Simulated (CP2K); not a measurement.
# CH3BrCl2Ga− (SMILES Cl[CH2][GaH-]([Cl])[Br]) at PM6

Aim: the vertical ionisation energy of CH3BrCl2Ga− at PM6, from 2 runs. Input form: an ASE script.

The calculation is run with CP2K 2026.2.

## Step 1: Starting point

CH3BrCl2Ga−: 8 atoms, total charge -1, spin state singlet. SMILES: `Cl[CH2][GaH-]([Cl])[Br]`. The shape comes from GFN2-xTB, which is rough for such elements, and wasn't checked as a minimum. This is one conformer, not always the lowest.

Bond lengths: Cl1–C2 1.799 Å, C2–Ga3 2.066 Å, Ga3–Cl4 2.133 Å, Ga3–Br5 2.321 Å, C2–H6 1.095 Å, C2–H7 1.095 Å, Ga3–H8 1.583 Å. Some angles: Cl1–C2–Ga3 104.9°, C2–Ga3–Cl4 112.1°, C2–Ga3–Br5 108.6°, Cl4–Ga3–Br5 110.9°, Cl1–C2–H6 105.4°, Cl1–C2–H7 105.4°, Ga3–C2–H6 117.4°, Ga3–C2–H7 115.7°, C2–Ga3–H8 110.6°, Cl4–Ga3–H8 109.8°.

## Step 2: Energy and forces at PM6

Contents of job.py:

```python
import numpy as np
from ase import Atoms
from ase.calculators.cp2k import CP2K

atoms = Atoms(['Cl', 'C', 'Ga', 'Cl', 'Br', 'H', 'H', 'H'],
              positions=[(-1.799510, 0.203850, 1.295190),
                         (-0.011040, 0.232420, 1.104700),
                         (0.319330, -0.256220, -0.875760),
                         (-0.680120, -2.055480, -1.436390),
                         (-0.371420, 1.520350, -2.200510),
                         (0.300870, 1.228560, 1.436940),
                         (0.371950, -0.482910, 1.840280),
                         (1.869950, -0.390570, -1.164440)])
atoms.set_cell([15.7, 15.6, 16.0])
atoms.center()
template = """
&FORCE_EVAL
   METHOD Quickstep
   &DFT
      CHARGE -1
      &QS
         METHOD PM6
         EPS_DEFAULT 1.0E-10
         &SE
            &COULOMB
               CUTOFF [angstrom] 50
               RC_RANGE [angstrom] 0
            &END COULOMB
            &EXCHANGE
               CUTOFF [angstrom] 50
               RC_RANGE [angstrom] 0
            &END EXCHANGE
         &END SE
      &END QS
      &POISSON
         PERIODIC NONE
         POISSON_SOLVER ANALYTIC
      &END POISSON
      &SCF
         SCF_GUESS ATOMIC
         EPS_SCF 1.0E-06
         MAX_SCF 40
         &OT
            MINIMIZER DIIS
            PRECONDITIONER FULL_ALL
         &END OT
         &OUTER_SCF
            EPS_SCF 1.0E-06
            MAX_SCF 10
         &END OUTER_SCF
      &END SCF
      &PRINT
         &MOMENTS
            PERIODIC F
            REFERENCE COM
            MAX_MOMENT 1
         &END MOMENTS
         &MO_CUBES
            NLUMO 1
            NHOMO -1
            WRITE_CUBE F
         &END MO_CUBES
         &HIRSHFELD OFF
         &END HIRSHFELD
      &END PRINT
   &END DFT
   &SUBSYS
   &END SUBSYS
&END FORCE_EVAL
"""
calculator = CP2K(command="cp2k.psmp -s", label="mol", inp=template, basis_set=None, basis_set_file=None, potential_file=None, pseudo_potential=None, xc=None, cutoff=None, max_scf=None, charge=None, uks=False,
            force_eval_method=None, print_level="LOW", poisson_solver=None, stress_tensor=False)
atoms.calc = calculator
e = atoms.get_potential_energy()
f = atoms.get_forces()
print(f"energy = {e:.6f} eV")
print("forces (eV/angstrom):")
for s, v in zip(atoms.get_chemical_symbols(), f):
    print(f"{s:2s} {v[0]:10.5f} {v[1]:10.5f} {v[2]:10.5f}")
```

Command:

```console
$ OMP_NUM_THREADS=1 python job.py
```

The program printed:

```text
energy = -965.778511 eV
forces (eV/angstrom):
Cl   -0.43558    0.03583    0.16578
C    -0.26821   -0.35451   -1.00491
Ga    2.97965    0.81145    1.90201
Cl   -0.68080   -1.14381   -0.27166
Br   -0.40387    0.75338   -0.49258
H     0.21851    0.12860   -0.37571
H     0.22214   -0.24420   -0.20073
H    -1.63183    0.01326    0.27781
```

mol.out, cut to the lines that bear on the results:

```text
CP2K| version string:                                       CP2K version 2026.2
[...]
 GLOBAL| Method name                                                        CP2K
[...]
 GLOBAL| Run type                                                   ENERGY_FORCE
[...]
 *** WARNING in qs_kind_types.F:2264 :: Information provided in the input ***
 *** file regarding BASIS for KIND <Cl> will be ignored!                  ***
 *** WARNING in qs_kind_types.F:2264 :: Information provided in the input ***
 *** file regarding BASIS for KIND <C> will be ignored!                   ***
 *** WARNING in qs_kind_types.F:2264 :: Information provided in the input ***
 *** file regarding BASIS for KIND <Ga> will be ignored!                  ***
 *** WARNING in qs_kind_types.F:2264 :: Information provided in the input ***
 *** file regarding BASIS for KIND <Br> will be ignored!                  ***
 *** WARNING in qs_kind_types.F:2264 :: Information provided in the input ***
 *** file regarding BASIS for KIND <H> will be ignored!                   ***
[...]
                             - Atoms:                                          8
[...]
                             - Spherical basis functions:                     38
[...]
 Number of electrons:                                                         32
[...]
     1 OT DIIS     0.15E+00    0.0     0.23286138       -31.3726568909 -3.14E+01
[...]
     5 OT DIIS     0.15E+00    0.0     0.00000067       -35.4917087737 -1.08E-09
  *** SCF run converged in     5 steps ***
  Core-core repulsion energy [eV]:                           1750.81755545204078
  Core Hamiltonian energy [eV]:                             -1536.04451504273334
  Two-electron integral energy [eV]:                        -2361.10310314915523
  Electronic energy [eV]:                                   -2716.59606661731050
  Total energy [eV]:                                         -965.77851116527017
  Atomic reference energy [eV]:                               959.60711013920184
  Heat of formation [kcal/mol]:                              -142.31589982714175
[...]
 SE_DIPOLE| Moment [Debye]         -1.76648636      -1.58516206      -1.16354493
 SE_DIPOLE| Derivative [a.u.]       0.00000000       0.00000000       0.00000000
[...]
 ENERGY| Total FORCE_EVAL ( QS ) energy [hartree]            -35.491708773728973
[...]
```

Run time: 2 s. Hardware: 1 thread of Arm Neoverse N1, shared host; peak memory 0.14 GiB.

## Step 3: Doublet neutral CH3BrCl2Ga at the same level

Contents of job.py:

```python
import numpy as np
from ase import Atoms
from ase.calculators.cp2k import CP2K

atoms = Atoms(['Cl', 'C', 'Ga', 'Cl', 'Br', 'H', 'H', 'H'],
              positions=[(-1.799510, 0.203850, 1.295190),
                         (-0.011040, 0.232420, 1.104700),
                         (0.319330, -0.256220, -0.875760),
                         (-0.680120, -2.055480, -1.436390),
                         (-0.371420, 1.520350, -2.200510),
                         (0.300870, 1.228560, 1.436940),
                         (0.371950, -0.482910, 1.840280),
                         (1.869950, -0.390570, -1.164440)])
atoms.set_cell([15.7, 15.6, 16.0])
atoms.center()
cp2k_input = """
&FORCE_EVAL
   METHOD QS
   &DFT
      MULTIPLICITY 2
      SPIN_POLARIZED T
      &QS
         METHOD PM6
         EPS_DEFAULT 1.0E-10
         &SE
            &COULOMB
               CUTOFF [angstrom] 50
               RC_RANGE [angstrom] 0
            &END COULOMB
            &EXCHANGE
               CUTOFF [angstrom] 50
               RC_RANGE [angstrom] 0
            &END EXCHANGE
         &END SE
      &END QS
      &POISSON
         PERIODIC NONE
         POISSON_SOLVER ANALYTIC
      &END POISSON
      ! SCF settings
      &SCF
         SCF_GUESS ATOMIC
         EPS_SCF 1.0E-06
         MAX_SCF 80
         &DIAGONALIZATION
            ALGORITHM STANDARD
         &END DIAGONALIZATION
         &MIXING
            METHOD DIRECT_P_MIXING
            ALPHA 0.4
         &END MIXING
      &END SCF
      &PRINT
         &MOMENTS
            PERIODIC F
            REFERENCE COM
            MAX_MOMENT 1
         &END MOMENTS
         &MO ON
            ENERGIES T
            OCCUPATION_NUMBERS T
            NDIGITS 6
            &EACH
               QS_SCF 0
            &END EACH
            ADD_LAST NUMERIC
         &END MO
         &HIRSHFELD OFF
         &END HIRSHFELD
      &END PRINT
   &END DFT
   ! structure
   &SUBSYS
   &END SUBSYS
&END FORCE_EVAL
"""
cp2k = CP2K(command="cp2k.psmp -s", label="qs", inp=cp2k_input, basis_set=None, basis_set_file=None, potential_file=None, pseudo_potential=None, xc=None, cutoff=None, max_scf=None, charge=None, uks=False,
            force_eval_method=None, print_level="LOW", poisson_solver=None, stress_tensor=False)
atoms.calc = cp2k
print("E / eV:", round(atoms.get_potential_energy(), 6))
forces = atoms.get_forces()
print(np.array2string(forces, precision=5, suppress_small=True))
print("largest force / (eV/A): %.4f" % np.linalg.norm(forces, axis=1).max())
```

Command:

```console
$ OMP_NUM_THREADS=1 python job.py
```

The program printed:

```text
E / eV: -960.622914
[[ 1.27418 -0.10705 -0.73371]
 [-1.88629  0.13997  1.32315]
 [ 0.93917  0.35368 -0.50636]
 [-0.17439 -0.22906  0.07862]
 [-0.0814  -0.04999  0.1889 ]
 [ 0.45907  0.39417 -0.65302]
 [ 0.48617 -0.58935 -0.3486 ]
 [-1.01651  0.08762  0.65102]]
largest force / (eV/A): 2.3083
```

qs.out, cut to the lines that bear on the results:

```text
CP2K| version string:                                       CP2K version 2026.2
[...]
 GLOBAL| Method name                                                        CP2K
[...]
 GLOBAL| Run type                                                   ENERGY_FORCE
[...]
 *** WARNING in qs_kind_types.F:2264 :: Information provided in the input ***
 *** file regarding BASIS for KIND <Cl> will be ignored!                  ***
 *** WARNING in qs_kind_types.F:2264 :: Information provided in the input ***
 *** file regarding BASIS for KIND <C> will be ignored!                   ***
 *** WARNING in qs_kind_types.F:2264 :: Information provided in the input ***
 *** file regarding BASIS for KIND <Ga> will be ignored!                  ***
 *** WARNING in qs_kind_types.F:2264 :: Information provided in the input ***
 *** file regarding BASIS for KIND <Br> will be ignored!                  ***
 *** WARNING in qs_kind_types.F:2264 :: Information provided in the input ***
 *** file regarding BASIS for KIND <H> will be ignored!                   ***
[...]
                             - Atoms:                                          8
[...]
                             - Spherical basis functions:                     38
[...]
 Number of electrons:                                                         16
[...]
     1 P_Mix/Diag. 0.40E+00    0.0     0.40893258       -31.1874105815 -3.12E+01
[...]
    31 DIIS/Diag.  0.12E-06    0.0     0.00000062       -35.3022440602 -3.15E-12
  *** SCF run converged in    31 steps ***
  Core-core repulsion energy [eV]:                           1750.81755545204078
  Core Hamiltonian energy [eV]:                             -1494.45900503636403
  Two-electron integral energy [eV]:                        -2433.96292907254474
  Electronic energy [eV]:                                   -2711.44046957263618
  Total energy [eV]:                                         -960.62291412059551
  Atomic reference energy [eV]:                               959.60711013920184
  Heat of formation [kcal/mol]:                               -23.42499815672112
[...]
 SE_DIPOLE| Moment [Debye]         -1.52273492      -0.60039784      -4.06754455
 SE_DIPOLE| Derivative [a.u.]       0.00000000       0.00000000       0.00000000
 ENERGY| Total FORCE_EVAL ( QS ) energy [hartree]            -35.302244060225519
[...]
```

It took 1.6 s on 1 thread of Arm Neoverse N1, shared host; peak memory 0.14 GiB.

## Step 4: Summary of results

At PM6:

```
                                                      quantity            value
                             singlet CH3BrCl2Ga−: total energy     -35.49171 Eh
                        singlet CH3BrCl2Ga−: heat of formation  -142.3 kcal/mol
                      doublet neutral CH3BrCl2Ga: total energy     -35.30224 Eh
                     doublet neutral CH3BrCl2Ga: dipole moment           4.38 D
doublet neutral CH3BrCl2Ga: HOMO energy (highest over α and β)        -10.21 eV
                 doublet neutral CH3BrCl2Ga: heat of formation   -23.4 kcal/mol
           vertical detachment energy (to the doublet neutral)         5.156 eV
```

In words: The vertical ionisation energy comes to 5.16 eV (119 kcal/mol).
